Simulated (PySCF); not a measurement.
# B₂GaH₆N: NMR shifts at several levels of theory, part 2 of 2

PySCF 2.14.0. Atoms count from 0.

## 10. Nuclear shieldings: KT3/pcSseg-2

Job settings and geometry (Å):

```
{"job": {"kind": "nmr", "xc": "KT3", "basis": "pcSseg-2", "pop": false}, "charge": 0, "multiplicity": 1}
B      0.056164    -1.292076     0.796299
N      0.142193    -0.066737     0.064995
B      1.392791     0.602637    -0.111811
Ga    -1.422680     0.677867    -0.685557
H     -1.016769    -1.844826     0.917348
H      1.050503    -1.770253     1.292687
H      1.434346     1.646276    -0.728680
H      2.403998     0.125321     0.351040
H     -2.725193    -0.173698    -0.551932
H     -1.263840     2.075821    -1.362612
```

Level: GIAO KT3/pcSseg-2 NMR shielding, non-relativistic, gas phase.

The program printed:

```text
coarse grid: 37728 points
cycle   1  E = -2042.3527169652  dE = -5.419e-01  |g| = 7.902e-01  |ddm| = 2.186e+00
cycle   2  E = -2042.0243568144  dE =  3.284e-01  |g| = 1.484e+00  |ddm| = 1.172e+00
cycle   3  E = -2042.4254115162  dE = -4.011e-01  |g| = 2.393e-01  |ddm| = 9.170e-01
cycle   4  E = -2042.4365839921  dE = -1.117e-02  |g| = 1.537e-01  |ddm| = 2.077e-01
cycle   5  E = -2042.4399288293  dE = -3.345e-03  |g| = 1.533e-02  |ddm| = 6.890e-02
cycle   6  E = -2042.4399668778  dE = -3.805e-05  |g| = 4.848e-03  |ddm| = 1.641e-02
cycle   7  E = -2042.4399729519  dE = -6.074e-06  |g| = 8.067e-04  |ddm| = 5.424e-03
final grid: 78936 points
cycle   8  E = -2042.4400039983  dE =  2.432e-08  |g| = 9.284e-04  |ddm| = 2.065e-03
cycle   9  E = -2042.4400037282  dE =  2.701e-07  |g| = 1.438e-03  |ddm| = 1.805e-03
cycle  10  E = -2042.4400042045  dE = -4.762e-07  |g| = 3.555e-04  |ddm| = 9.915e-04
cycle  11  E = -2042.4400042338  dE = -2.936e-08  |g| = 4.523e-05  |ddm| = 2.509e-04
cycle  12  E = -2042.4400042341  dE = -3.001e-10  |g| = 8.398e-06  |ddm| = 2.355e-05
converged SCF energy = -2042.4400042341

GIAO shielding tensors (ppm)
atom      isotropic    diamagn.    paramagn.     s11        s22        s33       span
  0 B       44.410     193.133    -148.723      3.025     31.183     99.023     95.998
  1 N       22.179     314.479    -292.300   -107.288   -104.328    278.154    385.443
  2 B       44.419     193.125    -148.706      3.032     31.188     99.037     96.004
  3 Ga    1280.591    2644.667   -1364.076   1116.153   1270.640   1454.980    338.827
  4 H       25.464      29.891      -4.427     22.972     25.062     28.357      5.386
  5 H       25.533      29.191      -3.657     24.129     25.961     26.510      2.380
  6 H       25.462      29.881      -4.419     22.970     25.064     28.352      5.382
  7 H       25.531      29.184      -3.654     24.130     25.956     26.506      2.375
  8 H       25.488      28.822      -3.333     20.502     20.721     35.241     14.740
  9 H       25.493      28.829      -3.336     20.503     20.721     35.255     14.752
```

Wall time 24 s (1 thread of Intel Xeon 6975P-C, shared host); peak memory 0.86 GiB.

In short: δ B0 54.2, N1 236.5, Ga3 438, H8 5.86, H4 5.86 ppm (means over like atoms).

## 11. Nuclear shieldings: B97-D/pcSseg-2

Same as in step 10 but for these lines:

```diff
@@ -1,2 +1,2 @@
-{"job": {"kind": "nmr", "xc": "KT3", "basis": "pcSseg-2", "pop": false}, "charge": 0, "multiplicity": 1}
+{"job": {"kind": "nmr", "xc": "B97-D", "basis": "pcSseg-2", "pop": false}, "charge": 0, "multiplicity": 1}
 B      0.056164    -1.292076     0.796299
```

With the program's defaults for keys left out, this is: GIAO B97-D/pcSseg-2 NMR shielding, non-relativistic, gas phase.

The program printed:

```text
coarse grid: 37728 points
cycle   1  E = -2033.8021491263  dE = -5.432e-01  |g| = 1.071e+00  |ddm| = 2.116e+00
cycle   2  E = -2033.3935396581  dE =  4.086e-01  |g| = 1.922e+00  |ddm| = 1.214e+00
cycle   3  E = -2033.8871780191  dE = -4.936e-01  |g| = 3.260e-01  |ddm| = 9.932e-01
cycle   4  E = -2033.9073476257  dE = -2.017e-02  |g| = 1.893e-01  |ddm| = 2.543e-01
cycle   5  E = -2033.9129054892  dE = -5.558e-03  |g| = 1.686e-02  |ddm| = 8.309e-02
cycle   6  E = -2033.9129560474  dE = -5.056e-05  |g| = 4.311e-03  |ddm| = 1.551e-02
cycle   7  E = -2033.9129601712  dE = -4.124e-06  |g| = 1.201e-03  |ddm| = 5.163e-03
final grid: 78936 points
cycle   8  E = -2033.9129912723  dE =  1.200e-07  |g| = 1.516e-03  |ddm| = 3.177e-03
cycle   9  E = -2033.9129899182  dE =  1.354e-06  |g| = 2.771e-03  |ddm| = 3.494e-03
cycle  10  E = -2033.9129918989  dE = -1.981e-06  |g| = 6.567e-04  |ddm| = 1.993e-03
cycle  11  E = -2033.9129919943  dE = -9.539e-08  |g| = 1.818e-05  |ddm| = 3.962e-04
cycle  12  E = -2033.9129919943  dE = -2.865e-11  |g| = 1.471e-05  |ddm| = 1.593e-05
converged SCF energy = -2033.9129919943

GIAO shielding tensors (ppm)
atom      isotropic    diamagn.    paramagn.     s11        s22        s33       span
  0 B       40.309     193.494    -153.185     -2.040     26.574     96.393     98.432
  1 N       14.437     320.136    -305.699   -118.419   -115.418    277.149    395.568
  2 B       40.319     193.484    -153.165     -2.030     26.581     96.407     98.438
  3 Ga    1196.205    2642.272   -1446.067   1013.567   1212.005   1363.043    349.476
  4 H       25.396      30.144      -4.748     22.715     25.132     28.341      5.627
  5 H       25.451      29.498      -4.047     23.850     25.976     26.526      2.675
  6 H       25.394      30.135      -4.741     22.713     25.134     28.336      5.623
  7 H       25.448      29.491      -4.043     23.852     25.970     26.522      2.670
  8 H       25.180      28.452      -3.272     20.156     20.481     34.904     14.748
  9 H       25.185      28.459      -3.274     20.157     20.480     34.918     14.761
```

It took 24 s on 1 thread of Intel Xeon 6975P-C, shared host; peak memory 0.86 GiB.

In short: δ B0 56.0, N1 243.5, Ga3 484, H8 6.21, H4 5.97 ppm (means over like atoms).

## 12. Shielding tensors: B3LYP/pcSseg-2

Same as in step 11 but for these lines:

```diff
@@ -1,2 +1,2 @@
-{"job": {"kind": "nmr", "xc": "B97-D", "basis": "pcSseg-2", "pop": false}, "charge": 0, "multiplicity": 1}
+{"job": {"kind": "nmr", "xc": "B3LYP", "basis": "pcSseg-2", "pop": false}, "charge": 0, "multiplicity": 1}
 B      0.056164    -1.292076     0.796299
```

With the program's defaults for keys left out, this is: GIAO B3LYP/pcSseg-2 NMR shielding, non-relativistic, gas phase.

The program printed:

```text
coarse grid: 37728 points
cycle   1  E = -2032.9867509809  dE = -5.131e-01  |g| = 1.248e+00  |ddm| = 2.076e+00
cycle   2  E = -2032.7723382402  dE =  2.144e-01  |g| = 1.861e+00  |ddm| = 1.002e+00
cycle   3  E = -2033.0962235173  dE = -3.239e-01  |g| = 1.893e-01  |ddm| = 6.905e-01
cycle   4  E = -2033.1009635046  dE = -4.740e-03  |g| = 1.298e-01  |ddm| = 1.443e-01
cycle   5  E = -2033.1039270010  dE = -2.963e-03  |g| = 4.840e-03  |ddm| = 5.594e-02
cycle   6  E = -2033.1039309926  dE = -3.992e-06  |g| = 1.547e-03  |ddm| = 5.056e-03
final grid: 78936 points
cycle   7  E = -2033.1039492378  dE =  1.501e-07  |g| = 2.567e-03  |ddm| = 2.944e-03
cycle   8  E = -2033.1039483035  dE =  9.343e-07  |g| = 4.422e-03  |ddm| = 2.707e-03
cycle   9  E = -2033.1039499340  dE = -1.631e-06  |g| = 2.268e-04  |ddm| = 1.363e-03
cycle  10  E = -2033.1039499462  dE = -1.216e-08  |g| = 8.316e-05  |ddm| = 2.249e-04
cycle  11  E = -2033.1039499478  dE = -1.570e-09  |g| = 1.083e-05  |ddm| = 4.550e-05
cycle  12  E = -2033.1039499478  dE = -2.092e-11  |g| = 8.041e-07  |ddm| = 8.003e-06
converged SCF energy = -2033.1039499478

GIAO shielding tensors (ppm)
atom      isotropic    diamagn.    paramagn.     s11        s22        s33       span
  0 B       35.903     191.097    -155.194     -8.935     20.209     96.434    105.369
  1 N        6.904     320.021    -313.117   -132.317   -131.593    284.621    416.939
  2 B       35.913     191.086    -155.172     -8.924     20.216     96.448    105.372
  3 Ga    1213.655    2638.844   -1425.189   1028.939   1229.329   1382.698    353.759
  4 H       25.387      30.061      -4.674     22.621     25.073     28.467      5.846
  5 H       25.418      29.400      -3.982     23.786     25.869     26.600      2.814
  6 H       25.386      30.054      -4.668     22.620     25.075     28.462      5.842
  7 H       25.416      29.393      -3.977     23.787     25.863     26.596      2.809
  8 H       25.320      28.285      -2.965     20.308     20.504     35.148     14.840
  9 H       25.325      28.293      -2.967     20.309     20.504     35.163     14.853
```

Wall time 19 s (1 thread of Intel Xeon 6975P-C, shared host); peak memory 1 GiB.

This run: δ B0 60.5, N1 251.6, Ga3 481, H8 6.07, H4 5.99 ppm (means over like atoms).

## 13. Comparing the runs: NMR shifts

Shifts (ppm), means over like atoms, with basis size and wall time:

| run | H4 | H8 | B0 | N1 | Ga3 | functions | time |
| --- | --- | --- | --- | --- | --- | --- | --- |
| HF/pcSseg-2 | 5.58 | 5.22 | 56.4 | 201.2 | 345 | 255 | 12 s |
| LDA/pcSseg-2 | 6.53 | 6.79 | 67.4 | 284.0 | 604 | 255 | 22 s |
| PBE/pcSseg-2 | 6.26 | 6.35 | 61.0 | 261.1 | 515 | 255 | 25 s |
| BLYP/pcSseg-2 | 6.09 | 6.33 | 60.0 | 264.9 | 516 | 255 | 26 s |
| BP86/pcSseg-2 | 6.22 | 6.42 | 60.1 | 258.2 | 517 | 255 | 24 s |
| OPBE/pcSseg-2 | 6.21 | 5.97 | 57.2 | 233.1 | 440 | 255 | 24 s |
| KT2/pcSseg-2 | 6.03 | 6.27 | 56.4 | 252.8 | 495 | 255 | 25 s |
| KT3/pcSseg-2 | 5.86 | 5.86 | 54.2 | 236.5 | 438 | 255 | 24 s |
| B97-D/pcSseg-2 | 5.97 | 6.21 | 56.0 | 243.5 | 484 | 255 | 24 s |
| B3LYP/pcSseg-2 | 5.99 | 6.07 | 60.5 | 251.6 | 481 | 255 | 19 s |

## 14. Outcome

What follows sums up all 2 parts.

```
                                                                  quantity                 value
                                                               point group                    C2
                                      rotational constants (main isotopes)  9.75, 3.23, 2.43 GHz
      1H shifts against TMS (HF/pcSseg-2, means over atoms taken as alike)        5.58, 5.22 ppm
11B shifts against BF3·OEt2 (HF/pcSseg-2, means over atoms taken as alike)              56.4 ppm
                                      15N shifts against NH3 (HF/pcSseg-2)             201.2 ppm
                                   71Ga shifts against GaH4- (HF/pcSseg-2)               345 ppm
                                                 range of the shift of Ga3        345 to 604 ppm
```

**Reading.** Single values in the summary come from the first sound run of each kind (HF/pcSseg-2), which need not be the best level. The start of the PBE0/def2-SVP relaxation was shaken at random by about 0.01 Å, so part of the energy gained, and of the first lengths quoted, undoes that. The optimisation took 6 steps and gained 0.156 eV; among the close pairs (by a distance rule), B0–H5 changed most, from 1.135 to 1.210 Å. No frequency check was run at this level, so the end point may be a saddle. At HF/pcSseg-2: The widest tensor belongs to N1: span 398 ppm, with a paramagnetic part of -270 ppm. Across the 10 runs the shift of Ga3 moves most, between 345 (HF/pcSseg-2) and 604 ppm (LDA/pcSseg-2). Spin-orbit coupling is left out, which matters for shieldings and couplings at and beside the heavy atoms.
